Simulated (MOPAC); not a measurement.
# CH4BF3Si (SMILES CB[Si](F)(F)F) at PM6-D3H4

Wanted: a geometry optimisation of CH4BF3Si. 

The calculation is run with MOPAC 23.2.5.

5 further runs of the same task are left out: 5 set aside as unsound or not needed.

## Step 1: The structure to begin with

CH4BF3Si: 10 atoms, total charge 0, spin state singlet. As SMILES, `CB[Si](F)(F)F`. All atoms were displaced at random from a relaxed shape. The run starts from this shape.

Bond lengths: C1–B2 1.526 Å, B2–Si3 2.005 Å, Si3–F4 1.591 Å, Si3–F5 1.602 Å, Si3–F6 1.547 Å, C1–H7 1.086 Å, C1–H8 1.100 Å, C1–H9 1.124 Å, B2–H10 1.202 Å. Some angles: C1–B2–Si3 123.4°, B2–Si3–F4 113.6°, B2–Si3–F5 110.9°, B2–Si3–F6 112.3°, F4–Si3–F5 105.0°, F4–Si3–F6 107.0°, F5–Si3–F6 107.6°, C1–B2–H10 119.0°, Si3–B2–H10 117.3°, B2–C1–H7 116.5°.

## Step 2: A geometry optimisation at PM6-D3H4

File calc.mop:

```
PM6-D3H4 BONDS GNORM=0.05 CHARGE=0 DISP CYCLES=300 MULLIK THREADS=1 AUX(PRECISION=6)
CH4BF3Si, PM6-D3H4

C 0.283259 1 -1.427062 1 0.596453 1
B 0.723821 1 -0.048712 1 0.111775 1
Si -0.533811 1 1.296275 1 -0.681134 1
F -2.020559 1 0.754939 1 -0.852057 1
F -0.071530 1 1.710731 1 -2.157582 1
F -0.618119 1 2.589237 1 0.163570 1
H -0.625475 1 -1.827315 1 0.157466 1
H 1.061529 1 -2.203032 1 0.648562 1
H 0.004417 1 -1.238415 1 1.668665 1
H 1.858299 1 0.301224 1 0.300302 1
```

The run is started by

```sh
mopac calc.mop
```

calc.out:

```text
MOPAC v23.2.5
PM6-D3H4 CALCULATION RESULTS
[...]
 *  GNORM      - EXIT WHEN GRADIENT NORM DROPS BELOW 0.050
[...]
           Empirical Formula: C H4 B Si F3  =    10 atoms
      MOLECULAR POINT GROUP   :   C1
[...]
 CYCLE:     1 TIME:   0.016 TIME LEFT:  2.00D  GRAD.:    67.671 HEAT: -240.1862
[...]
 CYCLE:   104 TIME:   0.004 TIME LEFT:  2.00D  GRAD.:     0.041 HEAT: -244.8712
[...]
     SCF FIELD WAS ACHIEVED
[...]
                              SUM =       -244.87122 KCAL/MOL = FINAL HEAT OF FORMATION
          TOTAL ENERGY            =      -1722.91429 EV
          ELECTRONIC ENERGY       =      -4394.18049 EV
          CORE-CORE REPULSION     =       2671.26621 EV
          COSMO AREA              =        128.20 SQUARE ANGSTROMS
          COSMO VOLUME            =        119.03 CUBIC ANGSTROMS
          GRADIENT NORM           =          0.04138          =       0.01308 PER ATOM
          IONIZATION POTENTIAL    =          9.486907 EV
          HOMO LUMO ENERGIES (EV) =         -9.487 -0.660
          NO. OF FILLED LEVELS    =         18
          MOLECULAR WEIGHT        =        111.9333         POINT GROUP:  C1
[...]
                             CARTESIAN COORDINATES
   1    C        0.212881697    -1.306025614     0.697759763
   2    B        0.720431683    -0.043992401    -0.061814302
   3   Si       -0.579399235     1.320764937    -0.730094841
   4    F       -1.990730632     0.657346465    -0.824054133
   5    F       -0.051407198     1.746365541    -2.137503817
   6    F       -0.511074568     2.456673397     0.337738132
   7    H       -0.234759813    -1.972544779    -0.077457219
   8    H        1.048586231    -1.824897843     1.205041116
   9    H       -0.574799057    -1.035901942     1.433470343
  10    H        1.872828063     0.147781141    -0.273746957
           Empirical Formula: C H4 B Si F3  =    10 atoms
[...]
              NET ATOMIC CHARGES AND DIPOLE CONTRIBUTIONS
  ATOM NO.   TYPE          CHARGE      No. of ELECS.   s-Pop       p-Pop       d-Pop
    1          C          -0.631635        4.6316     1.10235     3.52928
    2          B           0.218178        2.7818     1.12486     1.65697
    3         Si           0.647040        3.3530     1.05805     0.85978     1.43513
    4          F          -0.269537        7.2695     1.92775     5.34179
    5          F          -0.267585        7.2676     1.92769     5.33989
    6          F          -0.266972        7.2670     1.92727     5.33970
    7          H           0.187841        0.8122     0.81216
    8          H           0.168132        0.8319     0.83187
    9          H           0.181842        0.8182     0.81816
   10          H           0.032696        0.9673     0.96730
 DIPOLE           X         Y         Z       TOTAL
 POINT-CHG.     2.034    -2.360     1.043     3.285
 HYBRID        -1.054     0.552    -0.235     1.212
 SUM            0.980    -1.808     0.808     2.210
[...]
 * JOB ENDED NORMALLY *
[...]
```

It took 0.71 s on 1 thread of AMD EPYC 7R43 (Zen 3), shared host.

Steps, from the record of the run:

```csv
step,energy from the first frame kept (eV),largest force (eV/Å)
0,0.0000,1.6890
5,-0.1515,0.9281
10,-0.1987,0.1583
15,-0.2010,0.0255
20,-0.2012,0.0118
25,-0.2014,0.0142
30,-0.2015,0.0134
35,-0.2017,0.0150
40,-0.2020,0.0158
45,-0.2026,0.0204
50,-0.2029,0.0084
55,-0.2029,0.0095
60,-0.2030,0.0067
65,-0.2030,0.0073
70,-0.2030,0.0059
75,-0.2030,0.0281
80,-0.2030,0.0064
85,-0.2031,0.0132
90,-0.2031,0.0277
95,-0.2032,0.0026
100,-0.2032,0.0028
103,-0.2032,0.0010
```

After the run. Bond lengths: C1–B2 1.558 Å, B2–Si3 2.000 Å, Si3–F4 1.562 Å, Si3–F5 1.562 Å, Si3–F6 1.561 Å, C1–H7 1.116 Å, C1–H8 1.107 Å, C1–H9 1.111 Å, B2–H10 1.187 Å. Some angles: C1–B2–Si3 120.3°, B2–Si3–F4 108.5°, B2–Si3–F5 105.5°, B2–Si3–F6 103.9°, F4–Si3–F5 111.5°, F4–Si3–F6 112.9°, F5–Si3–F6 113.8°, C1–B2–H10 122.3°, Si3–B2–H10 117.5°, B2–C1–H7 106.0°.

## Step 3: Results

At PM6-D3H4:

```
               quantity            value
total energy at the end     -63.31593 Eh
          dipole moment           2.21 D
            HOMO energy         -9.49 eV
            LUMO energy         -0.66 eV
          HOMO–LUMO gap          8.83 eV
      dispersion energy     -2.75 kJ/mol
      heat of formation  -244.9 kcal/mol
```

**Reading.** At the final geometry: Bond lengths: C1–B2 1.558 Å, B2–Si3 2.000 Å, Si3–F4 1.562 Å, Si3–F5 1.562 Å, Si3–F6 1.561 Å, C1–H7 1.116 Å, C1–H8 1.107 Å, C1–H9 1.111 Å, B2–H10 1.187 Å. Some angles: C1–B2–Si3 120.3°, B2–Si3–F4 108.5°, B2–Si3–F5 105.5°, B2–Si3–F6 103.9°, F4–Si3–F5 111.5°, F4–Si3–F6 112.9°, F5–Si3–F6 113.8°, C1–B2–H10 122.3°, Si3–B2–H10 117.5°, B2–C1–H7 106.0°. The optimisation took 103 steps and changed the energy by -0.203 eV. Mulliken charges run from -0.82 on C1 to +0.85 on Si3.
